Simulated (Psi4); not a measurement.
**UB3LYP/def2-TZVPD (density fitting, sweep point 5) run of AlOF2 (SMILES [O][Al]([F])[F])**

Aim: the vertical doublet–quartet gap of AlOF2 at UB3LYP/def2-TZVPD (density fitting, sweep point 5), from 2 runs. 

The results are computed with Psi4 1.11.

4 further runs of the same task are left out: 4 set aside as unsound or not needed.

### 1 Starting point

AlOF2: 4 atoms, total charge 0, spin state doublet. As SMILES, `[O][Al]([F])[F]`. The coordinates come from a PBE0-D4/def2-TZVP relaxation.

Bond lengths: O1–Al2 1.725 Å, Al2–F3 1.631 Å, Al2–F4 1.631 Å. Angles: O1–Al2–F3 119.0°, O1–Al2–F4 119.0°, F3–Al2–F4 122.1°.

### 2 The energy at UB3LYP/def2-TZVPD (density fitting, sweep point 5)

Input file alf2o.in:

```
memory 1600 MB

molecule m {
  0 2
  O      1.29049397    -1.72135153     2.38105492
  Al    -0.00113384     0.00812582    -0.06122713
  F     -2.79150343    -0.75891401    -1.11966273
  F      1.60702310     2.35818923    -1.23833753
  units bohr
  symmetry c1
}

set {
  basis def2-TZVPD
  reference uks
  puream true
  scf_type df
  dft_radial_points 99
  dft_spherical_points 590
  d_convergence 1e-06
  e_convergence 1e-06
  maxiter 150
}

energy("b3lyp")
```

On the command line:

```
$ psi4 -n 1 alf2o.in alf2o.out
```

alf2o.out:

```text
[...]
  Running in c1 symmetry.
[...]
  Nuclear repulsion =  149.228779362490968
[...]
  Multiplicity = 2
[...]
  Nalpha       = 20
  Nbeta        = 19
[...]
    Number of basis functions: 163
[...]
   @DF-UKS iter   1:  -517.39755570050102   -7.74198e-01   5.11432e-03 ADIIS/DIIS
[...]
   @DF-UKS iter   8:  -517.61466196673985   -1.28535e-07   6.37916e-07 DIIS
[...]
   @S^2 Observed:                7.531120830E-01
[...]
    Orbital Energies [Eh]
    ---------------------
    Alpha Occupied:
       1A    -56.082690     2A    -24.682948     3A    -24.682945
       4A    -19.208099     5A     -4.191519     6A     -2.748824
       7A     -2.743129     8A     -2.742048     9A     -1.187447
      10A     -1.179491    11A     -0.997704    12A     -0.513328
      13A     -0.481445    14A     -0.457627    15A     -0.454781
      16A     -0.448625    17A     -0.441793    18A     -0.424572
      19A     -0.414435    20A     -0.378004
    Alpha Virtual:
      21A     -0.072187    22A     -0.015270    23A      0.034062
      24A      0.036358    25A      0.047828    26A      0.076852
[...]
  @DF-UKS Final Energy:  -517.61466196673985
   => Energetics <=
    Nuclear Repulsion Energy =            149.2287793624909682
    One-Electron Energy =               -1017.4309234512638795
    Two-Electron Energy =                 389.6007648403420944
    DFT Exchange-Correlation Energy =     -39.0132827183089930
    Empirical Dispersion Energy =           0.0000000000000000
    VV10 Nonlocal Energy =                  0.0000000000000000
    Total Energy =                       -517.6146619667398454
[...]
 Multipole Moments:
 ------------------------------------------------------------------------------------
     Multipole            Electronic (a.u.)      Nuclear  (a.u.)        Total (a.u.)
 ------------------------------------------------------------------------------------
 L = 1.  Multiply by 2.5417464519 to convert [e a0] to [Debye]
 Dipole X            :         -0.5883143            0.5603871           -0.0279272
 Dipole Y            :          0.7877441           -0.7503608            0.0373833
 Dipole Z            :         -1.1123780            1.0596341           -0.0527439
 Magnitude           :                                                    0.0704227
[...]
```

Wall time 16 s (1 thread of Intel Xeon Platinum 8488C (Sapphire Rapids), shared host); peak memory 1.1 GiB.

### 3 The quartet, same level

Input file calc.inp:

```
memory 1.6 GB

molecule molecule1 {
  0 4
  O      1.29049397    -1.72135153     2.38105492
  Al    -0.00113384     0.00812582    -0.06122713
  F     -2.79150343    -0.75891401    -1.11966273
  F      1.60702310     2.35818923    -1.23833753
  units au
  symmetry c1
}

set {
  basis                def2-TZVPD
  reference            uks
  puream               true
  scf_type             df
  dft_radial_points    99
  dft_spherical_points 590
  d_convergence        1e-06
  e_convergence        1e-06
  maxiter              150
}

e_tot, wfn = energy('b3lyp', return_wfn=True)
print_variables()
```

On the command line:

```
$ psi4 -i calc.inp -o calc.out -n 1
```

calc.out:

```text
[...]
  Running in c1 symmetry.
[...]
  Nuclear repulsion =  149.228779362490968
[...]
  Multiplicity = 4
[...]
  Nalpha       = 21
  Nbeta        = 18
[...]
    Number of basis functions: 163
[...]
   @DF-UKS iter   1:  -517.14594418311526   -5.22586e-01   4.94353e-03 DIIS/ADIIS
[...]
   @DF-UKS iter  12:  -517.36930721977524   -1.03842e-07   5.51324e-07 DIIS
[...]
   @S^2 Observed:                3.756924532E+00
[...]
    Orbital Energies [Eh]
    ---------------------
    Alpha Occupied:
       1A    -56.072802     2A    -24.686226     3A    -24.686221
       4A    -19.414972     5A     -4.182746     6A     -2.736317
       7A     -2.736060     8A     -2.733313     9A     -1.194803
      10A     -1.183839    11A     -1.182246    12A     -0.610619
      13A     -0.600901    14A     -0.590975    15A     -0.504134
      16A     -0.480438    17A     -0.459207    18A     -0.450779
      19A     -0.440586    20A     -0.438863    21A     -0.148407
    Alpha Virtual:
      22A     -0.059315    23A      0.003568    24A      0.015143
      25A      0.036544    26A      0.055248    27A      0.061347
[...]
  @DF-UKS Final Energy:  -517.36930721977524
   => Energetics <=
    Nuclear Repulsion Energy =            149.2287793624909682
    One-Electron Energy =               -1016.0054823008108542
    Two-Electron Energy =                 388.3218342812452306
    DFT Exchange-Correlation Energy =     -38.9144385627006102
    Empirical Dispersion Energy =           0.0000000000000000
    VV10 Nonlocal Energy =                  0.0000000000000000
    Total Energy =                       -517.3693072197752372
[...]
 Multipole Moments:
 ------------------------------------------------------------------------------------
     Multipole            Electronic (a.u.)      Nuclear  (a.u.)        Total (a.u.)
 ------------------------------------------------------------------------------------
 L = 1.  Multiply by 2.5417464519 to convert [e a0] to [Debye]
 Dipole X            :         -0.0857388            0.5603871            0.4746483
 Dipole Y            :          0.1148474           -0.7503608           -0.6355134
 Dipole Z            :         -0.1622604            1.0596341            0.8973737
 Magnitude           :                                                    1.1976844
[...]
```

It took 22 s on 1 thread of Intel Xeon Platinum 8488C (Sapphire Rapids), shared host; peak memory 1.1 GiB.

### 4 Outcome

At UB3LYP/def2-TZVPD (density fitting, sweep point 5):

| quantity | value |
| --- | --- |
| doublet: total energy | -517.61466 Eh |
| doublet: dipole moment | 0.18 D |
| doublet: HOMO energy (highest over α and β) | -9.61 eV |
| doublet: LUMO energy (lowest over α and β) | -5.70 eV |
| doublet: ⟨S²⟩ | 0.753 |
| quartet: total energy | -517.36931 Eh |
| quartet: dipole moment | 3.04 D |
| quartet: HOMO energy (highest over α and β) | -4.04 eV |
| quartet: ⟨S²⟩ | 3.757 |
| vertical energy of the quartet above the doublet | 6.676 eV |

In words: At this shape the quartet lies 6.68 eV (154 kcal/mol) above the doublet.
